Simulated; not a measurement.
**MgBe3Ge: one candidate of a structure search**

Aim: relax a trial structure of MgBe3Ge and see where it ends.

Program: an electronic-structure code. Level of theory: DFT PBE, scalar-relativistic, plane waves, PAW. These are calculated values, not measurements.

## 1. The structure to begin with

It takes space group P-62m (No. 189, hexagonal). Conventional cell: a = 4.242 Å, b = 4.242 Å, c = 3.689 Å, α = 90.00°, β = 90.00°, γ = 120.00°. Mg (site symmetry -62m) is surrounded by 2 Ge at 1.84 Å and 3 Be at 1.85 Å. Around Be (site symmetry m2m) lie 1 Mg at 1.85 Å. Ge (site symmetry -62m) is surrounded by 2 Mg at 1.84 Å.

Structure file:

```
Mg Be Ge
1.0
     4.24165    0.00000    0.00000
    -2.12083    3.67338    0.00000
     0.00000    0.00000    3.68917
Mg Be Ge
1 3 1
Direct
  0.00000 0.00000 0.00000
  0.56271 0.00000 0.00000
  0.00000 0.56271 0.00000
  0.43729 0.43729 0.00000
  0.00000 0.00000 0.50000
```

Recipe of the guess: random cell by space group and Wyckoff sites (P-62m, No. 189). Its size is a rough estimate.

## 2. A first look at the guess

Contents of input.yaml:

```yaml
crystal:
  lattice:
    - [4.24165194, 0.0, 0.0]
    - [-2.12082597, 3.67337833, 0.0]
    - [0.0, 0.0, 3.68917075]
  atoms:
    - { symbol: Mg, position: [0.0, 0.0, 0.0] }
    - { symbol: Be, position: [0.56270985, 0.0, 0.0] }
    - { symbol: Be, position: [0.0, 0.56270985, 0.0] }
    - { symbol: Be, position: [0.43729015, 0.43729015, 0.0] }
    - { symbol: Ge, position: [0.0, 0.0, 0.5] }
basis:
  ecutwfc: 420
kpoints:
  mp_grid: { grid: [6, 6, 6] }
hamiltonian:
  xc: pbe
scf:
  occupations: { method: gaussian, width: 0.1 }
  lower_state_search: "off"
output:
  forces: true
  stress: true
  eigenvalues: true
```

On the command line:

```
$ dft run input.yaml --threads 1 --pin off --max-ram 2560MiB --backend cpu --events-out ev --progress --plain --runs-dir out
```

What it wrote, cut to the lines that bear on the results:

```text
[...]
SCF converged after 7 iterations
Free energy (F): -6483.129305 eV
[...]
E sigma→0 (E₀):  -6483.125285 eV
Entropy (-TS):   -0.008041 eV (-1.608 meV/atom)
Fermi energy:    8.919198 eV
[...]
--- Forces (eV/Å), atoms counted from 1 ---
  atom   1  Mg    -0.00000000     0.00000000     0.00000000
  atom   2  Be    -5.26419972     0.00000000     0.00000000
  atom   3  Be     2.63209986    -4.55893069     0.00000000
  atom   4  Be     2.63209986     4.55893069     0.00000000
  atom   5  Ge     0.00000000     0.00000000     0.00000000
[...]
--- Stress (GPa, compression-positive) ---
       41.156679       0.000000       0.000000
        0.000000      41.156679       0.000000
        0.000000       0.000000     131.642268
  P = ⅓ Tr σ = 71.3185 GPa (713.185 kbar)
--- Band table (eV; the first three rows and the last of 28) ---
  k-point 0: bands = ["-67.3843", "-34.4697", "-34.0128", "-34.0128", "-16.7277", "-16.4642", "-16.4642", "-16.0596", "-16.0596", "-2.7979", "5.5281", "5.5281", "5.9384", "6.0244", "7.0508", "10.6604", "10.6604", "12.8302", "15.0135", "15.0172"]
[...]
```

It took 4.9 s on 1 thread of Arm Neoverse V1, shared host; peak memory 0.34 GiB.

Read-out: pressure 71.3 GPa, largest force 5.26 eV/Å, gap on this mesh none (metal). A guess like this is first relaxed loosely on the coarse mesh.

## 3. Coarse relaxation

Edit input.yaml of step 2 so:

```diff
@@ -24 +24,6 @@
   eigenvalues: true
+relax:
+  adjacent_minimum: "off"
+  f_tol: 0.04
+  max_steps: 70
+  cell: { stress_tol: 0.4 }
```

On the command line:

```
$ dft run input.yaml --threads 1 --pin off --max-ram 2560MiB --backend cpu --events-out ev --progress --plain --runs-dir out
```

What it wrote:

```text
Warning: RAYON_NUM_THREADS=1 ignored (pool sized by the plan → 1); use --threads N
Engine: dft, aarch64-unknown-linux-gnu
Pseudopotentials: kind: paw
Pseudopotential: Mg, paw, valence charge 10, recommended cutoff 420 eV (normal), Mg.paw
Pseudopotential: Be, paw, valence charge 2, recommended cutoff 420 eV (normal), Be.paw
Pseudopotential: Ge, paw, valence charge 14, recommended cutoff 420 eV (normal), Ge.paw
Functional definition: PBE
  parameter kappa = 0.804
  parameter beta = 0.06672455060314922
  exchange = pbe_x(kappa = kappa, mu = beta*pi^2/3)
  correlation = pbe_c(beta = beta)
Crystal: 5 atoms, lattice volume = 57.482 Å³
Basis set: ecut = 420 eV, 1123 PW (Γ), exchange–correlation on 60×60×50 points (8 copies of the dense FFT grid, shifted against one another)
Bands: 20, of which v1, the nominal top of the filled ones, is band 15 counted from 1 (14 counted from 0)
Symmetry: 12 space group operations
Space group: P-62m (ITA 189), of the structure as read, at distance tolerance 3.9e-5 Å
k-points: 28 of 216 (time reversal used)
Non-local potential: Mg, projectors of the file, l = 0: 3, l = 1: 2, l = 2: 1
Non-local potential: Be, projectors of the file, l = 0: 2, l = 1: 2, l = 2: 1
Non-local potential: Ge, projectors of the file, l = 0: 2, l = 1: 2, l = 2: 3, l = 3: 1
PAW form: soft (Blöchl's): semilocal exchange-correlation on the pseudo side does not see the compensation charge
PAW one-centre angular grid: Mg, 110 points (default); XC on 64 Gauss nodes
PAW one-centre angular grid: Be, 110 points (default); XC on 64 Gauss nodes
PAW one-centre angular grid: Ge, 590 points (default); XC on 64 Gauss nodes
Initial density: superposition of atomic densities (neutral atoms: chi_scale 0, normalization atom), corrected by the library's trained network
Initial wavefunctions: pseudopotential atomic-orbital guess
Functional: x = pbe(κ = 0.804, μ = 0.2195149727645171), c = pbe(β = 0.06672455060314922)
SCF iter   1: F=—  HF=-6483.130388 eV  |F-HF|=—  |Δ(HF+E_count)|=         —  Δρ=5.22e-3  dr2=1.14e-2  ethr=1.77e-3  ⟨swp⟩=6.2  Hψ=3041  notcnv=0
preconditioner: auto → Kerker (q_TF=auto, 2.448 Å⁻¹)  [metal: Δε(μ)=0.091 eV  Ē_g=8.076 eV  σ=0.100 eV  W_gap=0.46  n_scr=20 (ndim 8)  ℏωp=17.0 eV  f_vac=0.000  D(μ)=1.52/eV (n_scr^D=8)]
SCF iter   2: F=—  HF=-6483.129630 eV  |F-HF|=—  |Δ(HF+E_count)|=   7.58e-4  Δρ=3.18e-3  dr2=3.73e-3  ethr=3.79e-5  ⟨swp⟩=1.9  Hψ=889  notcnv=0
SCF iter   3: F=—  HF=-6483.129361 eV  |F-HF|=—  |Δ(HF+E_count)|=   2.68e-4  Δρ=7.18e-4  dr2=4.10e-4  ethr=1.24e-5  ⟨swp⟩=2.0  Hψ=737  notcnv=0  defer=1
SCF iter   4: F=—  HF=-6483.129218 eV  |F-HF|=—  |Δ(HF+E_count)|=   1.43e-4  Δρ=2.76e-4  dr2=7.83e-5  ethr=1.37e-6  ⟨swp⟩=2.0  Hψ=847  notcnv=0  defer=1
SCF iter   5: F=—  HF=-6483.129303 eV  |F-HF|=—  |Δ(HF+E_count)|=   8.48e-5  Δρ=1.01e-4  dr2=1.07e-5  ethr=2.61e-7  ⟨swp⟩=2.3  Hψ=757  notcnv=0  defer=1
SCF iter   6: F=—  HF=-6483.129305 eV  |F-HF|=—  |Δ(HF+E_count)|=   2.28e-6  Δρ=2.97e-5  dr2=8.76e-7  ethr=3.57e-8  ⟨swp⟩=2.0  Hψ=717  notcnv=0  defer=1
SCF iter   7: F=-6483.129305 eV  HF=-6483.129305 eV  |F-HF|=1.73e-10  |Δ(HF+E_count)|=   1.08e-7  Δρ=7.11e-6  dr2=2.03e-8  ethr=3.33e-10  ⟨swp⟩=5.6  Hψ=2545  notcnv=0
the search or the solves at the SCF's close seem to have found levels that the self-consistency loop had missed (the run counts 1). By its estimate they hold under 1e-12 electrons; where the run keeps them, the occupations were computed again with them
SCF 1 converged in 7 iterations: F = -6483.129305 eV  dr2 = 2.03e-8
relax step   1: F+E_penalty+E_count = -6483.12930540 eV  Δ(F+E_penalty+E_count) = +0.000e0 eV  max|allowed force component| = 5.264e0 eV/Å  Δτ_max = 0.0000 Å  P = +71.319 GPa  Ω = 57.482 Å³  (7 SCF iters, dr2 threshold 1.00e-7 eV, accepted)
Crystal: 5 atoms, lattice volume = 61.582 Å³
Basis set: ecut = 420 eV, 1195 PW (Γ), exchange–correlation on 60×60×50 points (8 copies of the dense FFT grid, shifted against one another)
Initial density: handed on by an earlier stage of this run
Initial wavefunctions: those handed on with the density
iter 1 solved again at ethr=6.93e-5 eV; its pass at ethr=3.10e-3 eV (dr2=2.08e-2 eV) is discarded
SCF iter   1: F=—  HF=-6486.084365 eV  |F-HF|=—  |Δ(HF+E_count)|=         —  Δρ=5.23e-3  dr2=2.12e-2  ethr=6.93e-5  ⟨swp⟩=1.7  Hψ=3276  notcnv=0
preconditioner: auto → Resta (q_TF=auto, 2.420 Å⁻¹)  ε∞=5.5  [insulator: Δε(μ)=0.109 eV  Ē_g=7.746 eV  σ=0.100 eV  W_gap=0.55  n_scr=20 (ndim 8)  ℏωp=16.4 eV  f_vac=0.000  D(μ)=1.23/eV (n_scr^D=8)  ε∞_Penn≈5.5]
SCF iter   2: F=—  HF=-6486.082312 eV  |F-HF|=—  |Δ(HF+E_count)|=   2.05e-3  Δρ=3.28e-3  dr2=8.90e-3  ethr=6.93e-5  ⟨swp⟩=1.0  Hψ=560  notcnv=0
SCF iter   3: F=—  HF=-6486.082084 eV  |F-HF|=—  |Δ(HF+E_count)|=   2.27e-4  Δρ=7.05e-4  dr2=5.18e-4  ethr=2.97e-5  ⟨swp⟩=2.6  Hψ=790  notcnv=0
SCF iter   4: F=—  HF=-6486.082210 eV  |F-HF|=—  |Δ(HF+E_count)|=   1.26e-4  Δρ=4.10e-4  dr2=1.03e-4  ethr=1.73e-6  ⟨swp⟩=2.0  Hψ=861  notcnv=0
SCF iter   5: F=—  HF=-6486.082396 eV  |F-HF|=—  |Δ(HF+E_count)|=   1.86e-4  Δρ=1.18e-4  dr2=8.57e-6  ethr=3.45e-7  ⟨swp⟩=2.0  Hψ=868  notcnv=0
SCF iter   6: F=—  HF=-6486.082405 eV  |F-HF|=—  |Δ(HF+E_count)|=   8.71e-6  Δρ=3.16e-5  dr2=5.04e-7  ethr=2.86e-8  ⟨swp⟩=2.0  Hψ=868  notcnv=0
SCF iter   7: F=-6486.082406 eV  HF=-6486.082406 eV  |F-HF|=3.48e-8  |Δ(HF+E_count)|=   1.01e-6  Δρ=5.64e-6  dr2=1.58e-8  ethr=1.67e-9  ⟨swp⟩=5.2  Hψ=2481  notcnv=0
SCF 2 converged in 7 iterations: F = -6486.082406 eV  dr2 = 1.58e-8
relax step   2: F+E_penalty+E_count = -6486.08240577 eV  Δ(F+E_penalty+E_count) = -2.953e0 eV  max|allowed force component| = 4.055e0 eV/Å  Δτ_max = 0.0508 Å  P = +52.044 GPa  Ω = 61.582 Å³  energy of the carried Pulay correction = -1.039e-3 eV  (7 SCF iters, dr2 threshold 5.00e-7 eV, accepted)
Crystal: 5 atoms, lattice volume = 66.918 Å³
Basis set: ecut = 420 eV, 1315 PW (Γ), exchange–correlation on 60×60×50 points (8 copies of the dense FFT grid, shifted against one another)
iter 1 solved again at ethr=1.24e-4 eV; its pass at ethr=3.10e-3 eV (dr2=3.73e-2 eV) is discarded
SCF iter   1: F=—  HF=-6488.648712 eV  |F-HF|=—  |Δ(HF+E_count)|=         —  Δρ=5.48e-3  dr2=3.79e-2  ethr=1.24e-4  ⟨swp⟩=1.7  Hψ=3271  notcnv=0
preconditioner: auto → Kerker (q_TF=auto, 2.387 Å⁻¹)  [metal: Δε(μ)=0.033 eV  Ē_g=7.381 eV  σ=0.100 eV  W_gap=0.19  n_scr=20 (ndim 8)  ℏωp=15.7 eV  f_vac=0.000  D(μ)=1.76/eV (n_scr^D=8)]
SCF iter   2: F=—  HF=-6488.643364 eV  |F-HF|=—  |Δ(HF+E_count)|=   5.35e-3  Δρ=3.51e-3  dr2=1.57e-2  ethr=1.24e-4  ⟨swp⟩=1.0  Hψ=560  notcnv=0
preconditioner: auto → Resta (q_TF=auto, 2.387 Å⁻¹)  ε∞=5.5  [insulator: Δε(μ)=0.138 eV  Ē_g=7.383 eV  σ=0.100 eV  W_gap=0.52  n_scr=20 (ndim 8)  ℏωp=15.7 eV  f_vac=0.000  D(μ)=1.89/eV (n_scr^D=8)  ε∞_Penn≈5.5]
SCF iter   3: F=—  HF=-6488.641987 eV  |F-HF|=—  |Δ(HF+E_count)|=   1.38e-3  Δρ=1.19e-3  dr2=1.69e-3  ethr=5.24e-5  ⟨swp⟩=2.4  Hψ=881  notcnv=0
SCF iter   4: F=—  HF=-6488.641955 eV  |F-HF|=—  |Δ(HF+E_count)|=   3.22e-5  Δρ=6.27e-4  dr2=3.62e-4  ethr=5.64e-6  ⟨swp⟩=2.0  Hψ=844  notcnv=0
SCF iter   5: F=—  HF=-6488.642099 eV  |F-HF|=—  |Δ(HF+E_count)|=   1.45e-4  Δρ=1.77e-4  dr2=1.94e-5  ethr=1.21e-6  ⟨swp⟩=2.0  Hψ=864  notcnv=0
SCF iter   6: F=—  HF=-6488.642123 eV  |F-HF|=—  |Δ(HF+E_count)|=   2.44e-5  Δρ=4.38e-5  dr2=1.18e-6  ethr=6.45e-8  ⟨swp⟩=2.1  Hψ=970  notcnv=0
SCF iter   7: F=-6488.642126 eV  HF=-6488.642126 eV  |F-HF|=1.17e-7  |Δ(HF+E_count)|=   2.08e-6  Δρ=1.02e-5  dr2=6.74e-8  ethr=1.67e-9  ⟨swp⟩=6.3  Hψ=2633  notcnv=0
SCF 3 converged in 7 iterations: F = -6488.642126 eV  dr2 = 6.74e-8
relax step   3: F+E_penalty+E_count = -6488.64212568 eV  Δ(F+E_penalty+E_count) = -2.560e0 eV  max|allowed force component| = 2.330e0 eV/Å  Δτ_max = 0.0809 Å  P = +34.815 GPa  Ω = 66.918 Å³  energy of the carried Pulay correction = -2.289e-3 eV  (7 SCF iters, dr2 threshold 5.00e-7 eV, accepted)
[... from here on, the SCF cycles and remarks between the steps are left out ...]
relax step   4: F+E_penalty+E_count = -6490.20368469 eV  Δ(F+E_penalty+E_count) = -1.562e0 eV  max|allowed force component| = 1.203e0 eV/Å  Δτ_max = 0.0597 Å  P = +22.441 GPa  Ω = 72.581 Å³  energy of the carried Pulay correction = -3.504e-3 eV  (7 SCF iters, dr2 threshold 5.00e-7 eV, accepted)
relax step   5: F+E_penalty+E_count = -6491.11866068 eV  Δ(F+E_penalty+E_count) = -9.150e-1 eV  max|allowed force component| = 4.976e-1 eV/Å  Δτ_max = 0.0416 Å  P = +13.067 GPa  Ω = 78.637 Å³  energy of the carried Pulay correction = -4.694e-3 eV  (7 SCF iters, dr2 threshold 5.00e-7 eV, accepted)
relax step   6: F+E_penalty+E_count = -6491.59670055 eV  Δ(F+E_penalty+E_count) = -4.780e-1 eV  max|allowed force component| = 1.123e-1 eV/Å  Δτ_max = 0.0251 Å  P = +5.900 GPa  Ω = 85.003 Å³  energy of the carried Pulay correction = -5.838e-3 eV  (6 SCF iters, dr2 threshold 5.00e-7 eV, accepted)
relax step   7: F+E_penalty+E_count = -6491.75036646 eV  Δ(F+E_penalty+E_count) = -1.537e-1 eV  max|allowed force component| = 2.536e-2 eV/Å  Δτ_max = 0.0061 Å  P = +1.327 GPa  Ω = 89.794 Å³  energy of the carried Pulay correction = -6.636e-3 eV  (6 SCF iters, dr2 threshold 5.00e-7 eV, accepted)
relax step   8: F+E_penalty+E_count = -6491.75664268 eV  Δ(F+E_penalty+E_count) = -6.276e-3 eV  max|allowed force component| = 1.034e-4 eV/Å  Δτ_max = 0.0018 Å  P = -0.199 GPa  Ω = 91.696 Å³  energy of the carried Pulay correction = -6.940e-3 eV  (5 SCF iters, dr2 threshold 5.00e-7 eV, accepted)
relax step   9: F+E_penalty+E_count = -6491.99730591 eV  Δ(F+E_penalty+E_count) = -2.407e-1 eV  max|allowed force component| = 1.032e-4 eV/Å  Δτ_max = 0.0000 Å  P = +3.029 GPa  Ω = 91.696 Å³  stress off target by 6.41e0 GPa  SCF on the basis re-selected at this cell (its energy is not comparable with the rows above)  (9 SCF iters)
relax step  10: F+E_penalty+E_count = -6492.07846019 eV  Δ(F+E_penalty+E_count) = -8.115e-2 eV  max|allowed force component| = 7.681e-6 eV/Å  Δτ_max = 0.0000 Å  P = +1.240 GPa  Ω = 95.494 Å³  energy of the carried Pulay correction = -5.058e-4 eV  (7 SCF iters, dr2 threshold 5.00e-7 eV, accepted)
relax step  11: F+E_penalty+E_count = -6492.09806833 eV  Δ(F+E_penalty+E_count) = -1.961e-2 eV  max|allowed force component| = 6.488e-6 eV/Å  Δτ_max = 0.0000 Å  P = -0.253 GPa  Ω = 99.570 Å³  energy of the carried Pulay correction = -1.306e-3 eV  (7 SCF iters, dr2 threshold 5.00e-7 eV, accepted)
relax step  12: F+E_penalty+E_count = -6492.09931948 eV  Δ(F+E_penalty+E_count) = -1.251e-3 eV  max|allowed force component| = 1.130e-5 eV/Å  Δτ_max = 0.0000 Å  P = -0.022 GPa  Ω = 98.868 Å³  energy of the carried Pulay correction = -1.145e-3 eV  (6 SCF iters, dr2 threshold 5.00e-7 eV, accepted)
iter 1 solved again at ethr=2.22e-6 eV; its pass at ethr=3.10e-3 eV (dr2=6.66e-4 eV) is discarded
SCF iter   1: F=—  HF=-6492.089627 eV  |F-HF|=—  |Δ(HF+E_count)|=         —  Δρ=9.26e-4  dr2=3.66e-5  ethr=2.22e-6  ⟨swp⟩=2.9  Hψ=4033  notcnv=0
preconditioner: auto → Kerker (q_TF=auto, 2.236 Å⁻¹)  [metal: Δε(μ)=0.021 eV  Ē_g=5.865 eV  σ=0.100 eV  W_gap=0.12  n_scr=20 (ndim 8)  ℏωp=12.9 eV  f_vac=0.008  D(μ)=3.11/eV (n_scr^D=20)]
SCF iter   2: F=—  HF=-6492.097724 eV  |F-HF|=—  |Δ(HF+E_count)|=   8.10e-3  Δρ=4.68e-4  dr2=5.25e-6  ethr=1.22e-7  ⟨swp⟩=2.3  Hψ=739  notcnv=0
SCF iter   3: F=—  HF=-6492.100227 eV  |F-HF|=—  |Δ(HF+E_count)|=   2.50e-3  Δρ=1.25e-4  dr2=7.97e-7  ethr=1.75e-8  ⟨swp⟩=2.1  Hψ=725  notcnv=0
SCF iter   4: F=—  HF=-6492.100414 eV  |F-HF|=—  |Δ(HF+E_count)|=   1.87e-4  Δρ=2.05e-5  dr2=1.98e-7  ethr=2.66e-9  ⟨swp⟩=2.4  Hψ=865  notcnv=0
SCF iter   5: F=—  HF=-6492.100419 eV  |F-HF|=—  |Δ(HF+E_count)|=   4.33e-6  Δρ=4.77e-6  dr2=6.18e-8  ethr=6.61e-10  ⟨swp⟩=2.0  Hψ=700  notcnv=0
SCF iter   6: F=—  HF=-6492.100419 eV  |F-HF|=—  |Δ(HF+E_count)|=   6.49e-8  Δρ=2.17e-6  dr2=1.86e-8  ethr=2.06e-10  ⟨swp⟩=2.0  Hψ=864  notcnv=0
SCF iter   7: F=-6492.100419 eV  HF=-6492.100419 eV  |F-HF|=3.89e-10  |Δ(HF+E_count)|=   7.46e-9  Δρ=7.08e-7  dr2=1.24e-9  ethr=1.07e-11  ⟨swp⟩=3.0  Hψ=2186  notcnv=0
SCF 13 converged in 7 iterations: F = -6492.100419 eV  dr2 = 1.24e-9
relax step  13: F+E_penalty+E_count = -6492.10041877 eV  Δ(F+E_penalty+E_count) = -1.099e-3 eV  max|allowed force component| = 1.130e-5 eV/Å  Δτ_max = 0.0000 Å  P = -0.028 GPa  Ω = 98.868 Å³  stress off target by 6.46e-2 GPa  SCF on the basis re-selected at this cell (its energy is not comparable with the rows above)  (7 SCF iters)
basis re-selected at this cell: Δ(F+E_penalty+E_count) = -1.099e-3 eV, ΔP = -0.006 GPa vs the last step (what re-selecting the basis moved, of the pressure what is left beyond the Pulay correction that the steps carried, after the strain that the cell walked since its last selection, with what the two solves' SCF thresholds leave and, on support functions, any second-order correction that the steps lacked; it is no measure of the basis error at this ecutwfc). This SCF's stress stands 6.46e-2 GPa from its target on what of the cell is left free (relax.cell.stress_tol is 4.00e-1 GPa) and its largest allowed force component is 1.13e-5 eV/Å (relax.f_tol is 4.00e-2 eV/Å): within both
SCF converged after 7 iterations
Free energy (F): -6492.100419 eV
Harris-Foulkes:  -6492.100419 eV  (|F-HF|=3.89e-10)
Internal energy: -6492.084895 eV  (E = F + TS)
E sigma→0 (E₀):  -6492.092657 eV
Entropy (-TS):   -0.015524 eV (-3.105 meV/atom)
Fermi energy:    3.497835 eV
--- Per-component energies (eV) ---
  E_band       = -577.075594
  E_kinetic    = 235.079305
  E_local      = -4894.229859  (includes V_loc(G=0)·N_el)
  E_nonlocal   = 523.727883
  E_hartree    = 2022.933953
  E_xc         = -157.104724
  E_vxc        = -155.281897  (∫ρ·V_xc dr)
  E_paw        = -2484.054509  (= ΣΔE_a)
  E_vpaw       = -332.238388  (= ΣTr[D̂ρ^β])
  E_aug_tail   = 0.000307  (compensation charges beyond the density's cutoff)
  E_ewald      = -1738.437250
  E_smearing   = -0.015524  (= −TS)
  E_closure    = 0.000000  (closes the sum)
  Σ components = -6492.100419   (vs F -6492.100419, Δ=0.00e0)
--- Forces (eV/Å), atoms counted from 1 ---
  atom   1  Mg     0.00000000    -0.00000000     0.00000000
  atom   2  Be    -0.00001130     0.00000000     0.00000000
  atom   3  Be     0.00000565    -0.00000979     0.00000000
  atom   4  Be     0.00000565     0.00000979     0.00000000
  atom   5  Ge    -0.00000000     0.00000000     0.00000000
  max |Σ_I F_I| component: 1.69e-21 eV/Å
--- Stress (GPa, compression-positive) ---
       -0.009029       0.000000       0.000000
       -0.000000      -0.009029       0.000000
        0.000000       0.000000      -0.064565
  P = ⅓ Tr σ = -0.0275 GPa (-0.275 kbar)
--- Band table (eV; the first three rows and the last of 28) ---
  k-point 0: bands = ["-70.8854", "-37.6683", "-37.6288", "-37.6288", "-21.1490", "-21.1490", "-21.1375", "-21.1204", "-21.1204", "-5.1999", "-0.9939", "1.0276", "2.2816", "2.2816", "2.4646", "5.8865", "5.8865", "6.3337", "6.3337", "7.0780"]
  k-point 1: bands = ["-70.8854", "-37.6684", "-37.6288", "-37.6288", "-21.1490", "-21.1490", "-21.1368", "-21.1204", "-21.1204", "-5.0795", "-1.6227", "1.7382", "2.3984", "2.3984", "2.4792", "5.8456", "5.8456", "5.9587", "5.9587", "6.5316"]
  k-point 2: bands = ["-70.8854", "-37.6687", "-37.6288", "-37.6288", "-21.1490", "-21.1490", "-21.1355", "-21.1204", "-21.1204", "-4.7610", "-2.5503", "2.5087", "2.7039", "2.7039", "2.9450", "4.9967", "4.9967", "5.4084", "6.1293", "6.1293"]
  k-point 27: bands = ["-70.8854", "-37.6688", "-37.6286", "-37.6286", "-21.1488", "-21.1488", "-21.1346", "-21.1205", "-21.1205", "-4.0980", "-1.1445", "-0.3545", "-0.3545", "2.2540", "2.2540", "5.4324", "5.4324", "5.8952", "8.2223", "8.2223"]
--- Relaxed structure (11 steps of the walk, 11 accepted, 2 SCFs on fresh bases) ---
  F+E_penalty+E_count = -6492.10041877 eV   max|allowed force component| = 1.130e-5 eV/Å   (the final SCF, on the basis selected at the relaxed cell)
  cell:  # Å, volume = 98.8683 Å³
    - [4.742481257284625, -7.055770466988991e-34, 0.0]
    - [-2.3712406286423127, 4.10710924578005, 0.0]
    - [0.0, 0.0, 5.07592571571332]
  atoms:
    - { symbol: Mg, position: [-4.829215991558613e-19, 1.179704232942977e-19, 0.0] }
    - { symbol: Be, position: [0.5000002051503393, 1.179704232942974e-19, 0.0] }
    - { symbol: Be, position: [-1.1102230246251565e-16, 0.500000205150339, 0.0] }
    - { symbol: Be, position: [0.49999979484966084, 0.49999979484966084, 0.0] }
    - { symbol: Ge, position: [-4.829215991558615e-19, 1.1797042329429743e-19, 0.49999999999999994] }
```

Run time: 69 s. Hardware: 1 thread of Arm Neoverse V1, shared host; peak memory 0.36 GiB.

The steps of the relaxation:

```csv
step,energy from step 1 (eV/cell),largest force component (eV/Å),pressure (GPa),volume (Å³)
1,0.0000,5.2642,71.32,57.48
2,-2.9531,4.0553,52.04,61.58
3,-5.5128,2.3298,34.82,66.92
4,-7.0744,1.2026,22.44,72.58
5,-7.9894,0.4976,13.07,78.64
6,-8.4674,0.1123,5.90,85.00
7,-8.6211,0.0254,1.33,89.79
8,-8.6273,0.0001,-0.20,91.70
9,-8.8680,0.0001,3.03,91.70
10,-8.9492,0.0000,1.24,95.49
11,-8.9688,0.0000,-0.25,99.57
12,-8.9700,0.0000,-0.02,98.87
13,-8.9711,0.0000,-0.03,98.87
```

Step 1 is the start. Steps 9, 13 each repeat the geometry before them on a plane-wave basis chosen anew, so the energy can jump there without any move.

|  | before | after | change |
| --- | --- | --- | --- |
| a (Å) | 4.242 | 4.742 | +11.8 % |
| b (Å) | 4.242 | 4.742 | +11.8 % |
| c (Å) | 3.689 | 5.076 | +37.6 % |
| volume (Å³/atom) | 11.50 | 19.77 | +72.0 % |
| shortest distance (Å) | 1.845 | 2.371 | +28.6 % |
| space group (0.01 Å) | P-62m | P6/mmm | changed |

[end of part 1 of 2]
